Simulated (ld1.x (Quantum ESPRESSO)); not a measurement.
# A TM potential for Ni, from input to tests, part 2 of 2

Task: generate the file, and judge it by its errors in other configurations, its logarithmic derivatives, its ghosts and its cutoff.

ld1.x (Quantum ESPRESSO) 7.5; LDA (PW92), scalar-relativistic. Step numbers count through all parts.

## 3. Transferability test

File Ni.test.in:

```
 &input
   title='Ni', zed=28., rel=1, dft='PW', iswitch=2,
   config='[Ar] 3d8 4s1.5 4p0.5'
 /
 &test
   file_pseudo='Ni.UPF', nconf=10,
   configts(1)='3d8 4s1.5 4p0.5',
   configts(2)='3d8 4s2 4p0',
   configts(3)='3d8 4s1 4p0',
   configts(4)='3d8 4s0 4p0',
   configts(5)='3d9 4s0 4p0',
   configts(6)='3d8 4s0 4p1',
   configts(7)='3d9 4s1 4p0',
   configts(8)='3d8.5 4s1.5 4p0',
   configts(9)='3d8 4s1.5 4p0.5', lsdts(9)=1,
   configts(10)='3d8 4s2 4p0', lsdts(10)=1
 /
```

Started as:

```console
$ ld1.x < Ni.test.in > Ni.test.out
```

Ni.test.out, the pseudopotential blocks:

```text
     ---------------------- Testing the pseudopotential ----------------------

     Ni
     scalar relativistic calculation

     atomic number is 28.00   valence charge is 10.00
     dft =PW   lsd =0 sic =0 latt =0  beta=0.20 tr2=1.0E-14
     mesh =1195 r(mesh) =  98.77016 xmin = -7.00 dx = 0.01250

     n l     nl             e AE (Ry)        e PS (Ry)    De AE-PS (Ry)
     3 2     3D   1( 8.00)       -0.74575       -0.74575        0.00000
     1 0     4S   1( 1.50)       -0.47959       -0.47959        0.00000
     2 1     4P   1( 0.50)       -0.13577       -0.13577        0.00000

     eps = 1.5E-15  iter =  9

     Etot =   -3035.950921 Ry,   -1517.975460 Ha,  -41306.216561 eV
     Etotps =   -93.313488 Ry,     -46.656744 Ha,   -1269.594688 eV

     Ekin =     105.585616 Ry,      52.792808 Ha,    1436.565493 eV
     Encl =    -113.504877 Ry,     -56.752438 Ha,   -1544.312521 eV
     Ehrt =      70.460464 Ry,      35.230232 Ha,     958.663446 eV
     Ecxc =     -35.944182 Ry,     -17.972091 Ha,    -489.045507 eV
     (Ecc =     -17.943647 Ry,      -8.971823 Ha,    -244.135753 eV)
     Epseu=    -119.910510 Ry,     -59.955255 Ha,   -1631.465600 eV

     ---------------------- End of pseudopotential test ----------------------

     ---------------------- Testing the pseudopotential ----------------------

     Ni
     scalar relativistic calculation

     atomic number is 28.00   valence charge is 10.00
     dft =PW   lsd =0 sic =0 latt =0  beta=0.20 tr2=1.0E-14
     mesh =1195 r(mesh) =  98.77016 xmin = -7.00 dx = 0.01250

     n l     nl             e AE (Ry)        e PS (Ry)    De AE-PS (Ry)
     3 2     3D   1( 8.00)       -0.67180       -0.67234        0.00054
     1 0     4S   1( 2.00)       -0.43067       -0.43065       -0.00002
     2 1     4P   1( 0.00)       -0.09830       -0.09825       -0.00005

     eps = 4.5E-15  iter = 10

     Etot =   -3036.119779 Ry,   -1518.059890 Ha,  -41308.514002 eV
     Etotps =   -93.482370 Ry,     -46.741185 Ha,   -1271.892442 eV
     dEtot_ae =      -0.168859 Ry
     dEtot_ps =      -0.168882 Ry,   Delta E=       0.000023 Ry

     Ekin =     105.236474 Ry,      52.618237 Ha,    1431.815164 eV
     Encl =    -114.322864 Ry,     -57.161432 Ha,   -1555.441801 eV
     Ehrt =      71.163299 Ry,      35.581649 Ha,     968.226004 eV
     Ecxc =     -36.005564 Ry,     -18.002782 Ha,    -489.880660 eV
     (Ecc =     -17.943647 Ry,      -8.971823 Ha,    -244.135753 eV)
     Epseu=    -119.553714 Ry,     -59.776857 Ha,   -1626.611149 eV

     ---------------------- End of pseudopotential test ----------------------

     ---------------------- Testing the pseudopotential ----------------------

     Ni
     scalar relativistic calculation

     atomic number is 28.00   valence charge is 10.00
     dft =PW   lsd =0 sic =0 latt =0  beta=0.20 tr2=1.0E-14
     mesh =1195 r(mesh) =  98.77016 xmin = -7.00 dx = 0.01250

     n l     nl             e AE (Ry)        e PS (Ry)    De AE-PS (Ry)
     3 2     3D   1( 8.00)       -1.34235       -1.33971       -0.00265
     1 0     4S   1( 1.00)       -0.99266       -0.99340        0.00074
     2 1     4P   1( 0.00)       -0.57281       -0.57357        0.00076

     eps = 3.3E-15  iter =  7

     Etot =   -3035.414623 Ry,   -1517.707312 Ha,  -41298.919866 eV
     Etotps =   -92.776893 Ry,     -46.388447 Ha,   -1262.293941 eV
     dEtot_ae =       0.536297 Ry
     dEtot_ps =       0.536595 Ry,   Delta E=      -0.000298 Ry

     Ekin =     106.029638 Ry,      53.014819 Ha,    1442.606713 eV
     Encl =    -107.303299 Ry,     -53.651650 Ha,   -1459.935759 eV
     Ehrt =      64.857568 Ry,      32.428784 Ha,     882.432166 eV
     Ecxc =     -35.612967 Ry,     -17.806484 Ha,    -484.539103 eV
     (Ecc =     -17.943647 Ry,      -8.971823 Ha,    -244.135753 eV)
     Epseu=    -120.747833 Ry,     -60.373916 Ha,   -1642.857958 eV

     ---------------------- End of pseudopotential test ----------------------

     ---------------------- Testing the pseudopotential ----------------------

     Ni
     scalar relativistic calculation

     atomic number is 28.00   valence charge is 10.00
     dft =PW   lsd =0 sic =0 latt =0  beta=0.20 tr2=1.0E-14
     mesh =1195 r(mesh) =  98.77016 xmin = -7.00 dx = 0.01250

     n l     nl             e AE (Ry)        e PS (Ry)    De AE-PS (Ry)
     3 2     3D   1( 8.00)       -2.11016       -2.10640       -0.00376
     1 0     4S   1( 0.00)       -1.60490       -1.60904        0.00414
     2 1     4P   1( 0.00)       -1.10631       -1.11097        0.00466

     eps = 2.1E-16  iter =  7

     Etot =   -3034.117141 Ry,   -1517.058571 Ha,  -41281.266723 eV
     Etotps =   -91.477252 Ry,     -45.738626 Ha,   -1244.611420 eV
     dEtot_ae =       1.833779 Ry
     dEtot_ps =       1.836236 Ry,   Delta E=      -0.002457 Ry

     Ekin =     107.125255 Ry,      53.562627 Ha,    1457.513345 eV
     Encl =     -99.207335 Ry,     -49.603667 Ha,   -1349.784551 eV
     Ehrt =      58.287049 Ry,      29.143525 Ha,     793.035704 eV
     Ecxc =     -35.204593 Ry,     -17.602296 Ha,    -478.982886 eV
     (Ecc =     -17.943647 Ry,      -8.971823 Ha,    -244.135753 eV)
     Epseu=    -122.477629 Ry,     -61.238814 Ha,   -1666.393032 eV

     ---------------------- End of pseudopotential test ----------------------

     ---------------------- Testing the pseudopotential ----------------------

     Ni
     scalar relativistic calculation

     atomic number is 28.00   valence charge is 10.00
     dft =PW   lsd =0 sic =0 latt =0  beta=0.20 tr2=1.0E-14
     mesh =1195 r(mesh) =  98.77016 xmin = -7.00 dx = 0.01250

     n l     nl             e AE (Ry)        e PS (Ry)    De AE-PS (Ry)
     3 2     3D   1( 9.00)       -0.97750       -0.94652       -0.03097  !
     1 0     4S   1( 0.00)       -0.86615       -0.87579        0.00964  !
     2 1     4P   1( 0.00)       -0.48136       -0.49004        0.00868  !

     eps = 9.1E-16  iter = 10

     Etot =   -3035.638529 Ry,   -1517.819264 Ha,  -41301.966253 eV
     Etotps =   -92.976807 Ry,     -46.488403 Ha,   -1265.013898 eV
     dEtot_ae =       0.312392 Ry
     dEtot_ps =       0.336682 Ry,   Delta E=      -0.024290 Ry

     Ekin =     111.071649 Ry,      55.535824 Ha,    1511.206766 eV
     Encl =    -109.331820 Ry,     -54.665910 Ha,   -1487.535195 eV
     Ehrt =      68.339699 Ry,      34.169849 Ha,     929.808973 eV
     Ecxc =     -36.340510 Ry,     -18.170255 Ha,    -494.437833 eV
     (Ecc =     -17.943647 Ry,      -8.971823 Ha,    -244.135753 eV)
     Epseu=    -126.715823 Ry,     -63.357912 Ha,   -1724.056608 eV

     ---------------------- End of pseudopotential test ----------------------

     ---------------------- Testing the pseudopotential ----------------------

     Ni
     scalar relativistic calculation

     atomic number is 28.00   valence charge is 10.00
     dft =PW   lsd =0 sic =0 latt =0  beta=0.20 tr2=1.0E-14
     mesh =1195 r(mesh) =  98.77016 xmin = -7.00 dx = 0.01250

     n l     nl             e AE (Ry)        e PS (Ry)    De AE-PS (Ry)
     3 2     3D   1( 8.00)       -1.45821       -1.45590       -0.00231
     1 0     4S   1( 0.00)       -1.06593       -1.06648        0.00055
     2 1     4P   1( 1.00)       -0.63618       -0.63691        0.00073

     eps = 7.2E-16  iter =  9

     Etot =   -3034.990354 Ry,   -1517.495177 Ha,  -41293.147392 eV
     Etotps =   -92.352693 Ry,     -46.176347 Ha,   -1256.522402 eV
     dEtot_ae =       0.960566 Ry
     dEtot_ps =       0.960795 Ry,   Delta E=      -0.000229 Ry

     Ekin =     106.793099 Ry,      53.396549 Ha,    1452.994131 eV
     Encl =    -106.040660 Ry,     -53.020330 Ha,   -1442.756680 eV
     Ehrt =      63.830371 Ry,      31.915185 Ha,     868.456437 eV
     Ecxc =     -35.510848 Ry,     -17.755424 Ha,    -483.149697 eV
     (Ecc =     -17.943647 Ry,      -8.971823 Ha,    -244.135753 eV)
     Epseu=    -121.424655 Ry,     -60.712328 Ha,   -1652.066594 eV

     ---------------------- End of pseudopotential test ----------------------

     ---------------------- Testing the pseudopotential ----------------------

     Ni
     scalar relativistic calculation

     atomic number is 28.00   valence charge is 10.00
     dft =PW   lsd =0 sic =0 latt =0  beta=0.20 tr2=1.0E-14
     mesh =1195 r(mesh) =  98.77016 xmin = -7.00 dx = 0.01250

     n l     nl             e AE (Ry)        e PS (Ry)    De AE-PS (Ry)
     3 2     3D   1( 9.00)       -0.36150       -0.33986       -0.02165  !
     1 0     4S   1( 1.00)       -0.34767       -0.35418        0.00651  !
     2 1     4P   1( 0.00)       -0.06184       -0.06496        0.00312

     eps = 8.8E-15  iter = 13

     Etot =   -3036.240101 Ry,   -1518.120051 Ha,  -41310.151068 eV
     Etotps =   -93.586349 Ry,     -46.793175 Ha,   -1273.307151 eV
     dEtot_ae =      -0.289181 Ry
     dEtot_ps =      -0.272861 Ry,   Delta E=      -0.016320 Ry

     Ekin =     109.671991 Ry,      54.835995 Ha,    1492.163451 eV
     Encl =    -116.045511 Ry,     -58.022756 Ha,   -1578.879614 eV
     Ehrt =      74.163501 Ry,      37.081751 Ha,    1009.045836 eV
     Ecxc =     -36.607347 Ry,     -18.303673 Ha,    -498.068325 eV
     (Ecc =     -17.943647 Ry,      -8.971823 Ha,    -244.135753 eV)
     Epseu=    -124.768984 Ry,     -62.384492 Ha,   -1697.568501 eV

     ---------------------- End of pseudopotential test ----------------------

     ---------------------- Testing the pseudopotential ----------------------

     Ni
     scalar relativistic calculation

     atomic number is 28.00   valence charge is 10.00
     dft =PW   lsd =0 sic =0 latt =0  beta=0.20 tr2=1.0E-14
     mesh =1195 r(mesh) =  98.77016 xmin = -7.00 dx = 0.01250

     n l     nl             e AE (Ry)        e PS (Ry)    De AE-PS (Ry)
     3 2     3D   1( 8.50)       -0.50390       -0.48869       -0.01522  !
     1 0     4S   1( 1.50)       -0.38722       -0.38958        0.00236
     2 1     4P   1( 0.00)       -0.07914       -0.08033        0.00119

     eps = 5.5E-16  iter = 14

     Etot =   -3036.208366 Ry,   -1518.104183 Ha,  -41309.719280 eV
     Etotps =   -93.566376 Ry,     -46.783188 Ha,   -1273.035395 eV
     dEtot_ae =      -0.257445 Ry
     dEtot_ps =      -0.252887 Ry,   Delta E=      -0.004558 Ry

     Ekin =     107.721537 Ry,      53.860768 Ha,    1465.626175 eV
     Encl =    -115.236328 Ry,     -57.618164 Ha,   -1567.870115 eV
     Ehrt =      72.785912 Ry,      36.392956 Ha,     990.302781 eV
     Ecxc =     -36.337152 Ry,     -18.168576 Ha,    -494.392143 eV
     (Ecc =     -17.943647 Ry,      -8.971823 Ha,    -244.135753 eV)
     Epseu=    -122.500344 Ry,     -61.250172 Ha,   -1666.702092 eV

     ---------------------- End of pseudopotential test ----------------------

     ---------------------- Testing the pseudopotential ----------------------

     Ni
     scalar relativistic calculation

     atomic number is 28.00   valence charge is 10.00
     dft =PW   lsd =1 sic =0 latt =0  beta=0.20 tr2=1.0E-14
     mesh =1195 r(mesh) =  98.77016 xmin = -7.00 dx = 0.01250

     n l     nl             e AE (Ry)        e PS (Ry)    De AE-PS (Ry)
     3 2     3D   1( 5.00)       -0.80367       -0.80647        0.00280
     1 0     4S   1( 1.00)       -0.50695       -0.50689       -0.00006
     2 1     4P   1( 0.50)       -0.15337       -0.15323       -0.00014
     3 2     3D   2( 3.00)       -0.65543       -0.65241       -0.00302
     1 0     4S   2( 0.50)       -0.43264       -0.43278        0.00014
     2 1     4P   2( 0.00)       -0.10451       -0.10472        0.00021

     eps = 1.6E-15  iter = 12

     Etot =   -3036.040310 Ry,   -1518.020155 Ha,  -41307.432771 eV
     Etotps =   -93.405697 Ry,     -46.702849 Ha,   -1270.849255 eV
     dEtot_ae =      -0.089390 Ry
     dEtot_ps =      -0.092209 Ry,   Delta E=       0.002819 Ry

     Ekin =     105.662331 Ry,      52.831166 Ha,    1437.609255 eV
     Encl =    -113.609665 Ry,     -56.804832 Ha,   -1545.738237 eV
     Ehrt =      70.580945 Ry,      35.290473 Ha,     960.302682 eV
     Ecxc =     -36.055191 Ry,     -18.027596 Ha,    -490.555865 eV
     (Ecc =     -17.943647 Ry,      -8.971823 Ha,    -244.135753 eV)
     Epseu=    -119.984118 Ry,     -59.992059 Ha,   -1632.467090 eV

     ---------------------- End of pseudopotential test ----------------------

     ---------------------- Testing the pseudopotential ----------------------

     Ni
     scalar relativistic calculation

     atomic number is 28.00   valence charge is 10.00
     dft =PW   lsd =1 sic =0 latt =0  beta=0.20 tr2=1.0E-14
     mesh =1195 r(mesh) =  98.77016 xmin = -7.00 dx = 0.01250

     n l     nl             e AE (Ry)        e PS (Ry)    De AE-PS (Ry)
     3 2     3D   1( 5.00)       -0.73429       -0.73753        0.00324
     1 0     4S   1( 1.00)       -0.44270       -0.44265       -0.00005
     2 1     4P   1( 0.00)       -0.10247       -0.10231       -0.00016
     3 2     3D   2( 3.00)       -0.59575       -0.59307       -0.00267
     1 0     4S   2( 1.00)       -0.41766       -0.41773        0.00007
     2 1     4P   2( 0.00)       -0.09433       -0.09443        0.00011

     eps = 7.8E-15  iter = 13

     Etot =   -3036.189067 Ry,   -1518.094534 Ha,  -41309.456715 eV
     Etotps =   -93.554586 Ry,     -46.777293 Ha,   -1272.874987 eV
     dEtot_ae =      -0.238147 Ry
     dEtot_ps =      -0.241098 Ry,   Delta E=       0.002951 Ry

     Ekin =     105.345771 Ry,      52.672885 Ha,    1433.302228 eV
     Encl =    -114.329296 Ry,     -57.164648 Ha,   -1555.529313 eV
     Ehrt =      71.201492 Ry,      35.600746 Ha,     968.745654 eV
     Ecxc =     -36.091779 Ry,     -18.045890 Ha,    -491.053675 eV
     (Ecc =     -17.943647 Ry,      -8.971823 Ha,    -244.135753 eV)
     Epseu=    -119.680774 Ry,     -59.840387 Ha,   -1628.339880 eV

     ---------------------- End of pseudopotential test ----------------------
```

The tests as a table, with energies relative to 3d8 4s1.5 4p0.5. Spin-polarised rows fill open shells by Hund's rule and count from the unpolarised reference.

| valence configuration | charge | ΔE all-electron (eV) | error AE − PS (meV) |
| --- | --- | --- | --- |
| 3d8 4s2 4p0 | 0 | -2.297 | +0.3 |
| 3d8 4s1 4p0 | +1 | 7.297 | -4.1 |
| 3d8 4s0 4p0 | +2 | 24.950 | -33 |
| 3d9 4s0 4p0 | +1 | 4.250 | -330 |
| 3d8 4s0 4p1 | +1 | 13.069 | -3.1 |
| 3d9 4s1 4p0 | 0 | -3.935 | -222 |
| 3d8.5 4s1.5 4p0 | 0 | -3.503 | -62 |
| 3d8 4s1.5 4p0.5 (spin-polarised) | 0 | -1.216 | +38 |
| 3d8 4s2 4p0 (spin-polarised) | 0 | -3.240 | +40 |

## 4. Logarithmic derivatives

Taken from the files of the generation run. The phase is arctan(r·u′/u) with u = r·R, unwrapped, with energies in Ry. A pole is an energy at which the radial function vanishes at the test radius. The pseudo phase is shifted by a multiple of π to meet the all-electron one at the reference energy. Levels narrower than the energy grid can be missing from the poles. The last column is the largest difference on the grid between −1 and +1 Ry.

| channel | radius (bohr) | reference (Ry) | poles AE | poles PS | window around the reference with phases within 0.05 rad (Ry) | largest difference near zero (rad) |
| --- | --- | --- | --- | --- | --- | --- |
| s | 3.49 | -0.48 | -0.04, 3.84 | -0.04, 3.45 | below 1.2 | 0.013 |
| p | 3.49 | -0.14 | 0.66, 4.63 | 0.65, 4.78 | below 2.1 | 0.002 |
| d | 3.49 | -0.75 | -0.73, 1.94 | -0.73, 2.20 | below 0.3 | 0.196 |

Phases (rad) along the scan:

```csv
E (Ry),d AE,d PS,p AE,p PS
-3.00,1.408,1.408,1.396,1.396
-2.52,1.394,1.394,1.378,1.378
-2.04,1.375,1.375,1.352,1.352
-1.56,1.347,1.347,1.312,1.312
-1.08,1.297,1.298,1.238,1.238
-0.60,-1.822,-1.821,1.034,1.034
-0.12,-1.979,-1.972,-0.362,-0.362
0.36,-2.366,-2.312,-1.432,-1.433
0.84,-3.910,-3.715,-1.626,-1.628
1.32,-4.516,-4.448,-1.752,-1.757
1.80,-4.682,-4.633,-1.952,-1.967
2.28,-4.779,-4.725,-2.804,-2.882
2.76,-4.880,-4.794,-4.236,-4.248
3.24,-5.082,-4.872,-4.517,-4.515
3.72,-6.210,-5.005,-4.618,-4.613
4.20,-7.486,-5.436,-4.675,-4.667
4.68,-7.695,-7.059,-4.716,-4.705
```

## 5. Cutoff and ghost test in a Bessel basis

This step uses the generator's waves and projectors in a separate script. Basis: spherical Bessel functions vanishing at 20 bohr, q² up to the cutoff; potential fixed at the reference.

All-electron valence levels (Ry): 4p -0.1358, 3d -0.7458, 4s -0.4796. The lowest levels of each channel (Ry) by cutoff; the last column sums, over occupied levels, occupation times the distance from the level at 400 Ry. A positive value at high cutoff is not a bound level.

```csv
cutoff (Ry),p #1,d #1,s #1,f #1,Σ f·Δε (mRy)
8,-0.1356,0.0438,-0.4744,0.0988,6324.4
18,-0.1358,0.0438,-0.4781,0.0988,6318.6
30,-0.1358,0.0436,-0.4795,0.0988,6314.6
50,-0.1358,-0.0312,-0.4796,0.0988,5716.2
70,-0.1358,-0.5908,-0.4796,0.0988,1239.9
110,-0.1358,-0.7439,-0.4796,0.0988,14.7
120,-0.1358,-0.7451,-0.4796,0.0988,5.0
160,-0.1358,-0.7454,-0.4796,0.0988,2.7
200,-0.1358,-0.7457,-0.4796,0.0988,0.7
260,-0.1358,-0.7458,-0.4796,0.0988,0.0
400,-0.1358,-0.7458,-0.4796,0.0988,0.0
```

The sum stays within 10 mRy from 120 Ry and within 1 mRy from 200 Ry. The sum leaves out empty levels, which can need more. Ghost test: no level below the all-electron spectrum of its channel (p, d, s, f tested).

## 6. Results

The summary covers parts 1 to 2.

| quantity | value |
| --- | --- |
| cutoffs for 10 and 1 mRy, occupied levels | 120 Ry and 200 Ry |
| bound ghosts | none found |
| largest test error (AE − PS), unpolarised tests | -330 meV, for 3d9 4s0 4p0 |
| largest phase difference near zero energy, channels read | 0.196 rad |

What this shows: The worst unpolarised test, 3d9 4s0 4p0, is off by 330 meV on 4.3 eV; by total energies transferability rates as poor. By its cutoff, 120 Ry for the looser tolerance, it is hard. The slowest occupied level is 3d: taken alone it needs 120 Ry to come within 1 mRy, against 21 Ry for 4s. No bound ghost shows below the valence levels. Of the channels read, d scatters worst near zero energy, by up to 0.20 rad. All of this concerns the isolated atom, not yet a solid.

Cost: the calculation behind this needed 3.7 s (wall time) on one thread of Intel Xeon Platinum 8488C. The machine was shared, so the time is rough.
